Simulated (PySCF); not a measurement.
# C2H8BN: runs on many settings

Which settings matter for C2H8BN (`CB(C)N`)?

Computed with PySCF 2.14.0, with density-fitted response routines of our own, on a single molecule, in the gas phase or a continuum. Atoms are numbered from 0 throughout.

## 1. The starting structure

12 atoms, charge 0, multiplicity 1; geometry from: GFN2-xTB.

Bonds of the start (Å): C0–B1 1.59, B1–C2 1.59, B1–N3 1.38, C0–H4 1.09, C0–H5 1.09, C0–H6 1.09, C2–H7 1.09, C2–H8 1.09, C2–H9 1.09, N3–H10 1.01, N3–H11 1.01.

## 2. J couplings: PBE0/6-31G

What the job is given:

```
{"job": {"kind": "j", "xc": "PBE0", "basis": "6-31G"}, "charge": 0, "multiplicity": 1}
C      1.457015    -0.342312     0.201134
B     -0.033181     0.186974     0.045985
C     -1.250115    -0.828897    -0.064961
N     -0.274281     1.549362    -0.008165
H      1.548884    -1.035360     1.034763
H      1.766443    -0.890393    -0.687082
H      2.179910     0.455769     0.356655
H     -1.248904    -1.544078     0.755013
H     -2.219688    -0.334895    -0.068323
H     -1.182185    -1.413815    -0.980721
H     -1.191645     1.950012    -0.113296
H      0.448946     2.246947     0.047100
```

With the program's defaults for keys left out, this is: PBE0/6-31G indirect spin-spin coupling, non-relativistic, gas phase.

On the command line:

```bash
$ OMP_NUM_THREADS=1 python probes_run.py task.json out
```

The driver reads the jobs from task.json and runs them one after another.

The program printed:

```text
coarse grid: 9280 points
cycle   1  E = -160.4172451380  dE =  2.230e-01  |g| = 5.216e-01  |ddm| = 2.872e+00
cycle   2  E = -160.4101221930  dE =  7.123e-03  |g| = 5.527e-01  |ddm| = 9.714e-01
cycle   3  E = -160.4881334691  dE = -7.801e-02  |g| = 3.854e-02  |ddm| = 4.931e-01
cycle   4  E = -160.4884150484  dE = -2.816e-04  |g| = 1.912e-02  |ddm| = 4.589e-02
cycle   5  E = -160.4885009824  dE = -8.593e-05  |g| = 2.132e-03  |ddm| = 1.474e-02
cycle   6  E = -160.4885023263  dE = -1.344e-06  |g| = 4.099e-04  |ddm| = 2.762e-03
final grid: 87592 points
cycle   7  E = -160.4545425165  dE = -1.207e-05  |g| = 7.625e-03  |ddm| = 1.738e-02
cycle   8  E = -160.4545395062  dE =  3.010e-06  |g| = 8.575e-03  |ddm| = 1.354e-02
cycle   9  E = -160.4545573895  dE = -1.788e-05  |g| = 5.990e-04  |ddm| = 6.702e-03
cycle  10  E = -160.4545574777  dE = -8.816e-08  |g| = 7.917e-05  |ddm| = 5.333e-04
cycle  11  E = -160.4545574790  dE = -1.301e-09  |g| = 2.045e-05  |ddm| = 7.548e-05
cycle  12  E = -160.4545574791  dE = -1.322e-10  |g| = 2.242e-06  |ddm| = 2.616e-05
converged SCF energy = -160.4545574791

Indirect spin-spin couplings (Hz)
  i      j    bonds     total        FC       PSO       DSO        SD
  0 C    1 B    1     67.761    68.148    -0.940     0.217     0.336
  0 C    2 C    2      4.418     4.539    -0.110    -0.012         -
  0 C    3 N    2     -1.591    -1.715     0.114     0.009     0.002
  0 C    4 H    1    132.664   130.449     1.559     0.656         -
  0 C    5 H    1    130.981   128.733     1.589     0.659         -
  0 C    6 H    1    132.273   130.020     1.586     0.667         -
  0 C    7 H    3      0.886     0.886     0.038    -0.038         -
  0 C    8 H    3      5.154     5.365     0.163    -0.374         -
  0 C    9 H    3      0.257     0.281     0.051    -0.075         -
  0 C   10 H    3      7.725     8.141     0.141    -0.557         -
  0 C   11 H    3      3.146     3.234    -0.044    -0.044         -
  1 B    2 C    1     67.690    68.076    -0.939     0.217     0.336
  1 B    3 N    1    -31.905   -33.948     2.398    -0.088    -0.268
  1 B    4 H    2     -4.922    -4.824    -0.078    -0.138     0.118
  1 B    5 H    2     -4.667    -4.645    -0.035    -0.123     0.135
  1 B    6 H    2     -6.938    -6.612    -0.171    -0.208     0.053
  1 B    7 H    2     -4.928    -4.827    -0.080    -0.139     0.118
  1 B    8 H    2     -6.932    -6.606    -0.172    -0.207     0.053
  1 B    9 H    2     -4.662    -4.642    -0.033    -0.123     0.136
  1 B   10 H    2     -0.913     0.938    -0.832    -0.909    -0.109
  1 B   11 H    2     -0.916     0.935    -0.832    -0.910    -0.109
  2 C    3 N    2     -1.607    -1.731     0.114     0.009     0.002
  2 C    4 H    3      0.866     0.867     0.038    -0.039         -
  2 C    5 H    3      0.269     0.291     0.051    -0.073         -
  2 C    6 H    3      5.172     5.383     0.163    -0.374         -
  2 C    7 H    1    132.682   130.468     1.558     0.656         -
  2 C    8 H    1    132.266   130.013     1.587     0.667         -
  2 C    9 H    1    130.935   128.685     1.590     0.659         -
  2 C   10 H    3      3.161     3.248    -0.045    -0.042         -
  2 C   11 H    3      7.744     8.160     0.142    -0.558         -
  3 N    4 H    3     -2.229    -2.360    -0.023     0.140     0.013
  3 N    5 H    3     -1.672    -1.799    -0.012     0.122     0.016
  3 N    6 H    3     -2.329    -2.412     0.065    -0.007     0.025
  3 N    7 H    3     -2.260    -2.390    -0.024     0.140     0.013
  3 N    8 H    3     -2.346    -2.429     0.065    -0.007     0.025
  3 N    9 H    3     -1.655    -1.782    -0.011     0.122     0.017
  3 N   10 H    1    -77.796   -74.896    -2.403    -0.322    -0.175
  3 N   11 H    1    -77.749   -74.849    -2.403    -0.322    -0.176
  4 H    5 H    2    -23.313   -22.106     1.226    -2.434         -
  4 H    6 H    2    -19.092   -17.685     1.119    -2.527         -
  4 H    7 H    4      0.764     0.347    -0.354     0.770         -
  4 H    8 H    4     -0.914    -0.110     0.517    -1.321         -
  4 H   10 H    4     -1.135     0.152     0.611    -1.898         -
  4 H   11 H    4     -1.621    -0.744     0.430    -1.307         -
  5 H    6 H    2    -20.001   -18.642     1.138    -2.497         -
  5 H    8 H    4     -0.999    -0.149     0.548    -1.398         -
  5 H    9 H    4      0.833     0.583    -0.251     0.502         -
  5 H   10 H    4     -1.817    -0.540     0.591    -1.868         -
  5 H   11 H    4     -1.676    -0.936     0.339    -1.078         -
  6 H    7 H    4     -0.904    -0.097     0.519    -1.326         -
  6 H    8 H    4      1.242     2.161     0.605    -1.524         -
  6 H    9 H    4     -1.012    -0.163     0.546    -1.395         -
  6 H   10 H    4     -1.208     0.223     0.565    -1.997         -
  6 H   11 H    4      0.457    -0.325    -0.603     1.385         -
  7 H    8 H    2    -19.075   -17.667     1.118    -2.525         -
  7 H    9 H    2    -23.297   -22.089     1.226    -2.434         -
  7 H   10 H    4     -1.616    -0.736     0.432    -1.313         -
  7 H   11 H    4     -1.104     0.184     0.613    -1.901         -
  8 H    9 H    2    -20.040   -18.684     1.138    -2.494         -
  8 H   10 H    4      0.466    -0.322    -0.606     1.394         -
  8 H   11 H    4     -1.193     0.240     0.566    -1.998         -
  9 H   10 H    4     -1.677    -0.944     0.335    -1.068         -
  9 H   11 H    4     -1.838    -0.560     0.591    -1.869         -
 10 H   11 H    2     -7.596    -4.944     2.447    -5.099         -
```

Run time: 3.2 s. Hardware: 1 thread of Intel Xeon Platinum 8488C, shared host; peak memory 0.34 GiB.

The basis is not made for couplings: without tight functions at the nuclei these values are rough.

Couplings of 1 Hz or more over one to four bonds, nine at most for each number, with means over like pairs (isotopes 11B, 13C, 1H, 15N):

```csv
pair,bonds,J (Hz),Fermi contact (Hz)
C0–H4,1,132.0,129.7
N3–H10,1,-77.8,-74.9
C0–B1,1,67.7,68.1
B1–N3,1,-31.9,-33.9
H4–H5,2,-20.8,-19.5
H10–H11,2,-7.6,-4.9
B1–H4,2,-5.5,-5.4
C0–C2,2,4.4,4.5
C0–N3,2,-1.6,-1.7
C0–H10,3,5.4,5.7
C0–H7,3,2.1,2.2
N3–H4,3,-2.1,-2.2
H4–H10,4,-1.2,-0.4
```

Means hide unlike values in this fixed geometry: C0–H10 from 3.1 to 7.7 Hz; C0–H7 from 0.3 to 5.2 Hz. They hold only if the pairs exchange fast.

The spin-dipole term was solved for some atoms only; pairs without it lack that part.

Quadrupole couplings from the field gradients of the same density:

```csv
atom,isotope,eQq/h (MHz),η
B1,11B,3.318,0.26
N3,14N,-3.134,0.59
```

## 3. Shielding tensors: OLYP/def2-TZVPP in acetonitrile

Same as in step 2 but for these lines:

```diff
@@ -1,2 +1,2 @@
-{"job": {"kind": "j", "xc": "PBE0", "basis": "6-31G"}, "charge": 0, "multiplicity": 1}
+{"job": {"kind": "nmr", "xc": "OLYP", "basis": "def2-TZVPP", "solvent": "acetonitrile", "pop": false, "scf": {"guess": "huckel"}, "grid": 3}, "charge": 0, "multiplicity": 1}
 C      1.457015    -0.342312     0.201134
```

With the program's defaults for keys left out, this is: GIAO OLYP/def2-TZVPP NMR shielding, non-relativistic, IEF-PCM acetonitrile.

The program printed:

```text
final grid: 134648 points
cycle   1  E = -159.2134107048  dE = -2.853e-01  |g| = 2.405e+00  |ddm| = 3.229e+00
cycle   2  E = -154.8909989908  dE =  4.322e+00  |g| = 3.498e+00  |ddm| = 1.196e+02
cycle   3  E = -160.5529556590  dE = -5.662e+00  |g| = 6.650e-01  |ddm| = 1.196e+02
cycle   4  E = -160.6403395995  dE = -8.738e-02  |g| = 4.587e-01  |ddm| = 7.738e-01
cycle   5  E = -160.6824579502  dE = -4.212e-02  |g| = 1.678e-01  |ddm| = 3.284e-01
cycle   6  E = -160.6875016474  dE = -5.044e-03  |g| = 5.959e-02  |ddm| = 1.170e-01
cycle   7  E = -160.6883906864  dE = -8.890e-04  |g| = 5.899e-03  |ddm| = 4.351e-02
cycle   8  E = -160.6884008949  dE = -1.021e-05  |g| = 1.121e-03  |ddm| = 5.358e-03
cycle   9  E = -160.6884012502  dE = -3.553e-07  |g| = 1.690e-04  |ddm| = 1.012e-03
cycle  10  E = -160.6884012583  dE = -8.085e-09  |g| = 4.001e-05  |ddm| = 1.817e-04
cycle  11  E = -160.6884012587  dE = -3.730e-10  |g| = 1.416e-05  |ddm| = 3.840e-05
converged SCF energy = -160.6884012587

GIAO shielding tensors (ppm)
atom      isotropic    diamagn.    paramagn.     s11        s22        s33       span
  0 C      183.026     255.270     -72.244    173.378    178.733    196.968     23.591
  1 B       59.853     186.377    -126.524     27.949     34.797    116.813     88.864
  2 C      182.952     255.273     -72.321    173.384    178.543    196.928     23.544
  3 N      160.353     315.746    -155.393     81.182    193.811    206.066    124.884
  4 H       31.469      31.426       0.043     27.841     29.870     36.697      8.857
  5 H       31.474      31.292       0.182     28.135     29.495     36.792      8.656
  6 H       31.676      32.022      -0.346     28.036     30.127     36.866      8.830
  7 H       31.466      31.442       0.024     27.833     29.881     36.684      8.851
  8 H       31.672      32.035      -0.363     28.034     30.131     36.851      8.817
  9 H       31.473      31.293       0.180     28.146     29.480     36.793      8.647
 10 H       27.561      30.264      -2.703     22.858     25.332     34.493     11.635
 11 H       27.567      30.259      -2.691     22.863     25.322     34.517     11.654
```

Wall time 25 s (1 thread of Intel Xeon Platinum 8488C, shared host); peak memory 0.84 GiB.

No reference compound was run at this level, so shieldings alone are listed. Atoms listed in one row are averaged.

```csv
atoms,environment,σ (ppm)
"C0, C2",methyl carbon bonded to B,183.0
"H10, H11",hydrogen on a nitrogen bonded to B,27.56
"H4, H5, H6, H7, H8, H9",hydrogen on a methyl carbon bonded to B,31.54
B1,"boron bonded to 2 C, N",59.9
N3,"nitrogen bonded to B, 2 H",160.4
```

(Continued in part 2 of 2.)
